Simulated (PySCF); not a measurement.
# BrGeH4P: electronic excitations at several levels of theory, part 2 of 2

PySCF 2.14.0. Atoms count from 0.

## (10) TDDFT and polarisability: PBE0/def2-SVP

What the job is given:

```
{"job": {"kind": "uv", "xc": "PBE0", "basis": "def2-SVP"}, "charge": 0, "multiplicity": 1}
P      0.936168    -0.441758    -1.450606
Ge    -1.185814     0.284318    -0.866888
Br    -2.678387    -1.308602    -1.633891
H      0.973469    -1.410220    -0.401152
H      1.559592     0.568031    -0.649402
H     -1.512774     1.599329    -1.593065
H     -1.438840     0.405531     0.645629
```

Method: TDDFT PBE0/def2-SVP, vertical, gas phase, core orbitals frozen in the response.

What it wrote:

```text
coarse grid: 31048 points
cycle   1  E = -4993.5565665501  dE = -1.661e+00  |g| = 4.089e-01  |ddm| = 2.485e+00
cycle   2  E = -4993.5389690840  dE =  1.760e-02  |g| = 5.133e-01  |ddm| = 8.971e-01
cycle   3  E = -4993.5856430081  dE = -4.667e-02  |g| = 3.631e-02  |ddm| = 5.295e-01
cycle   4  E = -4993.5858524281  dE = -2.094e-04  |g| = 7.675e-03  |ddm| = 3.888e-02
cycle   5  E = -4993.5858664332  dE = -1.401e-05  |g| = 2.265e-03  |ddm| = 1.342e-02
cycle   6  E = -4993.5858682487  dE = -1.815e-06  |g| = 2.721e-04  |ddm| = 3.817e-03
final grid: 59528 points
cycle   7  E = -4993.5857749205  dE = -2.871e-08  |g| = 2.890e-04  |ddm| = 1.160e-03
cycle   8  E = -4993.5857749204  dE =  7.458e-11  |g| = 3.135e-04  |ddm| = 9.856e-04
cycle   9  E = -4993.5857749471  dE = -2.667e-08  |g| = 1.823e-05  |ddm| = 4.800e-04
cycle  10  E = -4993.5857749471  dE = -7.276e-11  |g| = 4.391e-06  |ddm| = 2.606e-05
converged SCF energy = -4993.5857749471

Static polarisability (au): isotropic 67.221, principal 53.221 64.394 84.047

Singlet excitations
state   eV       nm        f      main configurations
  1   5.9015    210.1   0.01384   H->L 0.94
  2   6.1377    202.0   0.00695   H-1->L 0.98
  3   6.4737    191.5   0.00065   H-2->L 0.94
  4   6.9398    178.7   0.13046   H->L+1 0.74, H->L+2 0.15
  5   7.0978    174.7   0.00214   H-1->L+1 0.96
  6   7.2018    172.2   0.01075   H->L+2 0.61, H-2->L+1 0.26, H->L+1 0.08
  7   7.3093    169.6   0.07185   H-2->L+1 0.68, H->L+2 0.19
  8   7.4907    165.5   0.02246   H->L+3 0.89
  9   7.8439    158.1   0.01706   H-1->L+2 0.88
 10   7.9251    156.4   0.01407   H-3->L 0.38, H->L+4 0.33, H-2->L+3 0.23

Triplet excitations (Tamm-Dancoff, eV): 5.3255 5.6266 5.6453 5.9406
```

Wall time 8 s (1 thread of Arm Neoverse V1, shared host); peak memory 0.48 GiB.

Key values: HOMO -7.75 eV, LUMO -0.51 eV; lowest singlet 5.90 eV.

## (11) Excited states and response: PBE0/def2-TZVP

Settings changed since step 10:

```diff
@@ -1,2 +1,2 @@
-{"job": {"kind": "uv", "xc": "PBE0", "basis": "def2-SVP"}, "charge": 0, "multiplicity": 1}
+{"job": {"kind": "uv", "xc": "PBE0", "basis": "def2-TZVP"}, "charge": 0, "multiplicity": 1}
 P      0.936168    -0.441758    -1.450606
```

Method: TDDFT PBE0/def2-TZVP, vertical, gas phase, core orbitals frozen in the response.

What it wrote:

```text
coarse grid: 31048 points
cycle   1  E = -4994.2347122889  dE = -1.616e+00  |g| = 7.082e-01  |ddm| = 2.072e+00
cycle   2  E = -4994.2083424649  dE =  2.637e-02  |g| = 8.412e-01  |ddm| = 7.388e-01
cycle   3  E = -4994.2794391550  dE = -7.110e-02  |g| = 8.235e-02  |ddm| = 4.576e-01
cycle   4  E = -4994.2803466120  dE = -9.075e-04  |g| = 1.491e-02  |ddm| = 6.040e-02
cycle   5  E = -4994.2803988612  dE = -5.225e-05  |g| = 4.793e-03  |ddm| = 1.871e-02
cycle   6  E = -4994.2804061961  dE = -7.335e-06  |g| = 5.397e-04  |ddm| = 5.401e-03
final grid: 59528 points
cycle   7  E = -4994.2803333476  dE = -3.341e-08  |g| = 6.144e-04  |ddm| = 1.527e-03
cycle   8  E = -4994.2803333051  dE =  4.257e-08  |g| = 7.947e-04  |ddm| = 1.393e-03
cycle   9  E = -4994.2803334634  dE = -1.583e-07  |g| = 7.589e-05  |ddm| = 7.092e-04
cycle  10  E = -4994.2803334645  dE = -1.110e-09  |g| = 1.740e-05  |ddm| = 6.704e-05
cycle  11  E = -4994.2803334645  dE = -3.092e-11  |g| = 1.886e-06  |ddm| = 1.084e-05
converged SCF energy = -4994.2803334645

Static polarisability (au): isotropic 77.780, principal 62.393 74.209 96.737

Singlet excitations
state   eV       nm        f      main configurations
  1   5.7768    214.6   0.02934   H->L 0.88, H->L+1 0.09
  2   6.0542    204.8   0.01131   H-1->L 0.95
  3   6.3224    196.1   0.00382   H-2->L 0.91
  4   6.5622    188.9   0.11781   H->L+1 0.67, H->L+2 0.18
  5   6.8780    180.3   0.02650   H->L+2 0.53, H-1->L+1 0.30, H->L+1 0.10
  6   6.9042    179.6   0.00711   H-1->L+1 0.63, H->L+2 0.20
  7   7.0463    176.0   0.03057   H-2->L+1 0.88
  8   7.1775    172.7   0.07006   H->L+3 0.89
  9   7.5407    164.4   0.01044   H-1->L+2 0.95
 10   7.6574    161.9   0.01291   H-3->L 0.32, H->L+4 0.29, H-2->L+3 0.17

Triplet excitations (Tamm-Dancoff, eV): 5.0887 5.4963 5.5854 5.6889
```

It took 17 s on 1 thread of Arm Neoverse V1, shared host; peak memory 0.78 GiB.

In short: HOMO -7.82 eV, LUMO -0.77 eV; lowest singlet 5.78 eV.

## (12) Excited states and response: PBE0/aug-cc-pVDZ

Settings changed since step 11:

```diff
@@ -1,2 +1,2 @@
-{"job": {"kind": "uv", "xc": "PBE0", "basis": "def2-TZVP"}, "charge": 0, "multiplicity": 1}
+{"job": {"kind": "uv", "xc": "PBE0", "basis": "aug-cc-pVDZ"}, "charge": 0, "multiplicity": 1}
 P      0.936168    -0.441758    -1.450606
```

With the program's defaults for keys left out, this is: TDDFT PBE0/aug-cc-pVDZ, vertical, gas phase, core orbitals frozen in the response.

What it wrote:

```text
coarse grid: 31048 points
cycle   1  E = -4994.1929784172  dE = -1.574e+00  |g| = 2.580e-01  |ddm| = 4.671e+00
cycle   2  E = -4994.1840581893  dE =  8.920e-03  |g| = 3.037e-01  |ddm| = 1.559e+00
cycle   3  E = -4994.2133619787  dE = -2.930e-02  |g| = 2.575e-02  |ddm| = 8.366e-01
cycle   4  E = -4994.2135718104  dE = -2.098e-04  |g| = 6.510e-03  |ddm| = 7.121e-02
cycle   5  E = -4994.2135869060  dE = -1.510e-05  |g| = 1.818e-03  |ddm| = 1.771e-02
cycle   6  E = -4994.2135880323  dE = -1.126e-06  |g| = 4.655e-04  |ddm| = 5.504e-03
final grid: 59528 points
cycle   7  E = -4994.2134882264  dE = -1.243e-08  |g| = 4.772e-04  |ddm| = 3.547e-03
cycle   8  E = -4994.2134882101  dE =  1.631e-08  |g| = 5.215e-04  |ddm| = 2.459e-03
cycle   9  E = -4994.2134883165  dE = -1.064e-07  |g| = 3.459e-05  |ddm| = 1.317e-03
cycle  10  E = -4994.2134883168  dE = -3.056e-10  |g| = 5.489e-06  |ddm| = 1.038e-04
converged SCF energy = -4994.2134883168

Static polarisability (au): isotropic 82.843, principal 67.917 79.005 101.607

Singlet excitations
state   eV       nm        f      main configurations
  1   5.6426    219.7   0.03287   H->L 0.90
  2   5.9147    209.6   0.01327   H-1->L 0.93
  3   6.1656    201.1   0.00457   H-2->L 0.87
  4   6.3846    194.2   0.03321   H->L+1 0.69, H->L+2 0.13
  5   6.4464    192.3   0.12471   H->L+2 0.79, H->L+1 0.08
  6   6.6673    186.0   0.00263   H-1->L+1 0.93
  7   6.7502    183.7   0.01804   H->L+3 0.79
  8   6.8677    180.5   0.05124   H-2->L+1 0.87
  9   7.0076    176.9   0.01789   H-1->L+2 0.90
 10   7.1397    173.7   0.03219   H-2->L+2 0.86

Triplet excitations (Tamm-Dancoff, eV): 5.0433 5.4548 5.4836 5.7467
```

Run time: 14 s. Hardware: 1 thread of Arm Neoverse V1, shared host; peak memory 0.68 GiB.

This run: HOMO -7.84 eV, LUMO -1.00 eV; lowest singlet 5.64 eV.

## (13) Side by side: electronic excitations

Excitations and ground-state properties, with basis size and wall time:

| run | lowest singlet (eV) | brightest (eV) | f | gap (eV) | α (Å³) | μ (D) | functions | time |
| --- | --- | --- | --- | --- | --- | --- | --- | --- |
| B3LYP/def2-SVPD | 5.50 | 6.80 | 0.113 | 6.41 | 12.37 | 2.19 | 135 | 78 s |
| PBE0/def2-SVPD | 5.68 | 6.97 | 0.113 | 6.90 | 12.23 | 2.24 | 135 | 80 s |
| BHandHLYP/def2-SVPD | 6.07 | 7.21 | 0.130 | 8.71 | 11.97 | 2.32 | 135 | 72 s |
| CAM-B3LYP/def2-SVPD | 5.87 | 7.06 | 0.091 | 9.06 | 12.17 | 2.30 | 135 | 1.7 min |
| wB97X-D/def2-SVPD | 5.97 | 7.17 | 0.123 | 10.36 | 12.14 | 2.31 | 135 | 81 s |
| LC-wPBE/def2-SVPD | 6.28 | 7.52 | 0.116 | 11.50 | 11.86 | 2.38 | 135 | 1.7 min |
| PBE0/6-31G* | 5.78 | 6.77 | 0.186 | 7.06 | 9.80 | 2.56 | 90 | 6.9 s |
| PBE0/def2-SVP | 5.90 | 6.94 | 0.130 | 7.24 | 9.96 | 2.29 | 102 | 8 s |
| PBE0/def2-TZVP | 5.78 | 6.56 | 0.118 | 7.05 | 11.53 | 2.19 | 157 | 17 s |
| PBE0/aug-cc-pVDZ | 5.64 | 6.45 | 0.125 | 6.83 | 12.28 | 2.25 | 135 | 14 s |

## (14) What came out

What follows sums up all 2 parts.

| quantity | value |
| --- | --- |
| point group | C1 |
| rotational constants (main isotopes) | 5.84, 1.38, 1.14 GHz |
| lowest singlet (B3LYP/def2-SVPD) | 5.50 eV (226 nm), f = 0.031 |
| brightest single state of those computed | state 8, 6.80 eV, f = 0.113 |
| lowest triplet | 4.96 eV |
| vertical ionisation energy (ΔSCF) | 9.70 eV |
| range of the lowest singlet | 5.50 to 6.28 eV |

Single values in the summary come from the first run of each kind that ended normally (B3LYP/def2-SVPD), which need not be the best level. The optimisation took 7 steps and gained 0.112 eV; among the close pairs (by a distance rule), P0–H3 changed most, from 1.368 to 1.429 Å. The first singlet state (HOMO→LUMO 0.92) lies at 5.50 eV and is weak; of the 10 states computed, the strongest absorption comes from state 8 at 6.80 eV. The lowest triplet lies 0.53 eV below the lowest singlet (triplets in Tamm-Dancoff, singlets in full TDDFT). The orbital energy would give 7.61 eV for ionisation, ΔSCF gives 9.70 eV. The lowest singlet runs from 5.50 eV (B3LYP/def2-SVPD) to 6.28 eV (LC-wPBE/def2-SVPD), while the orbital gap spans 6.41 to 11.50 eV. The lowest state need not be the same one in every run.
